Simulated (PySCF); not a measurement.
# F6H4Zn: the cost of one run

Programs: PySCF 2.14.0. All values are calculated, for the isolated system unless a continuum is named. Atoms count from 0, parts from 1.

## (1) The system as given

11 atoms, charge 0, multiplicity 1; geometry: GFN2-xTB, MD frame. Parts: 1 = atoms 0–2, `[F][Zn][F]`, charge 0; 2 = atoms 3–4, `F`, charge 0; 3 = atoms 5–6, `F`, charge 0; 4 = atoms 7–8, `F`, charge 0; 5 = atoms 9–10, `F`, charge 0.

## (2) NMR shieldings: 375 fs

What the job is given:

```
{"job": {"kind": "nmr", "xc": "PBE0", "basis": "pcSseg-1", "pop": false}, "charge": 0, "multiplicity": 1, "parts": [{"atoms": "0-2", "charge": 0, "multiplicity": 1}, {"atoms": "3-4", "charge": 0, "multiplicity": 1}, {"atoms": "5-6", "charge": 0, "multiplicity": 1}, {"atoms": "7-8", "charge": 0, "multiplicity": 1}, {"atoms": "9-10", "charge": 0, "multiplicity": 1}]}
F      1.562348     1.040728     0.245653
Zn     0.241900    -0.069304    -0.326882
F      0.552284    -1.295797    -1.492894
F     -1.712460    -0.597201    -0.096332
H     -2.206481    -1.301936    -0.337293
F      0.405270    -1.139660     1.198192
H      1.130233    -1.004897     1.804436
F      2.204180     0.108634     2.461073
H      2.217104     0.888184     1.904083
F     -1.748463    -2.617216    -1.351587
H     -0.903747    -2.223965    -1.468466
```

Level: GIAO PBE0/pcSseg-1 NMR shielding, non-relativistic, gas phase.

Started as:

```sh
OMP_NUM_THREADS=1 python cluster_run.py task.json out
```

The driver reads the jobs from task.json and runs them one after another.

Q: Estimate the wall time and peak memory of this first job on 1 thread of Arm Neoverse N1, shared host.

About 31 s, with a peak of 0.83 GiB.
